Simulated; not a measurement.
# C2H3FSi+ (doublet): two Jahn-Teller modes

Method: UKS PBE0-D4/def2-SVP; program: unnamed code.

### 1 Where the work starts

7 atoms, charge 0, spin multiplicity 1.

Atoms are counted from 1 here; the program's logs count them from 0.

Bond lengths: F1–C2 1.280 Å, C2–C3 1.228 Å, C3–Si4 1.830 Å, Si4–H5 1.503 Å, Si4–H6 1.503 Å, Si4–H7 1.503 Å. Angles: F1–C2–C3 179.8°, C2–C3–Si4 179.2°, C3–Si4–H5 109.8°, C3–Si4–H6 109.8°, C3–Si4–H7 109.9°, H5–Si4–H6 109.1°, H5–Si4–H7 109.1°, H6–Si4–H7 109.1°.

As a file:

```xyz
7
charge 0, multiplicity 1
F     1.8285   -2.3240    1.3197
C     1.1085   -1.4032    0.7982
C     0.4207   -0.5165    0.3005
Si   -0.6214    0.7885   -0.4481
H    -1.5605    0.1771   -1.4500
H    -1.4225    1.4772    0.6211
H     0.2468    1.8009   -1.1414
```

This geometry comes from a loose relaxation at PBE in a small basis, which is not shown.

### 5 The grid

- normal mode 9 (942 cm⁻¹, of the parent): 15 values from −0.303 to 0.303 amu½·Å
- normal mode 10 (943 cm⁻¹, of the parent): 15 values from −0.303 to 0.303 amu½·Å

Nothing else is relaxed (straight displacements along the two mass-weighted modes). Energies count from the ion of charge +1 at the geometry of the relaxed parent of charge +0. Points are written as (first, second).


The patterns, per unit of each coordinate (Å):

| atom | x1 | y1 | z1 | x2 | y2 | z2 |
| --- | --- | --- | --- | --- | --- | --- |
| F1 | 0.000 | 0.000 | 0.000 | 0.000 | 0.000 | 0.000 |
| C2 | 0.000 | 0.000 | 0.000 | 0.000 | 0.000 | 0.000 |
| C3 | 0.005 | 0.002 | -0.004 | 0.002 | 0.004 | 0.004 |
| Si4 | 0.024 | 0.008 | -0.019 | 0.010 | 0.021 | 0.022 |
| H5 | -0.518 | -0.046 | 0.517 | -0.011 | 0.288 | -0.146 |
| H6 | -0.446 | -0.187 | -0.225 | -0.343 | -0.486 | 0.067 |
| H7 | 0.250 | -0.008 | 0.281 | 0.043 | -0.420 | -0.568 |

(The set-up runs are not shown.)

### 6 Grid point (0.130 amu½·Å, 0.043 amu½·Å)

Contents of input.yaml:

```yaml
crystal:
  periodic: [false, false, false]
  atoms:
    - { symbol: F, position_ang: [1.818782, -2.301182, 1.310466] }
    - { symbol: C, position_ang: [1.101343, -1.392648, 0.793433] }
    - { symbol: C, position_ang: [0.415421, -0.522545, 0.298177] }
    - { symbol: Si, position_ang: [-0.617198, 0.787187, -0.448779] }
    - { symbol: H, position_ang: [-1.620399, 0.186209, -1.381663] }
    - { symbol: H, position_ang: [-1.484391, 1.421371, 0.592153] }
    - { symbol: H, position_ang: [0.284316, 1.765832, -1.119135] }
magnetization:
  spin_polarized: true
  initial_magnetization: 1
total_charge: 1
basis:
  gaussian: { orbitals: def2-SVP }
hamiltonian:
  xc: pbe0
  dispersion: d4
output:
  forces: true
```

The run is started by

```sh
dft run input.yaml --threads 1 --pin off --max-ram 2560MiB --backend cpu --events-out ev --progress --plain --runs-dir out
```

**Question.** How long does this run take on 1 thread of Arm Neoverse V1, shared host, and how much memory does it need?

About 11 s, with a peak of 0.18 GiB.
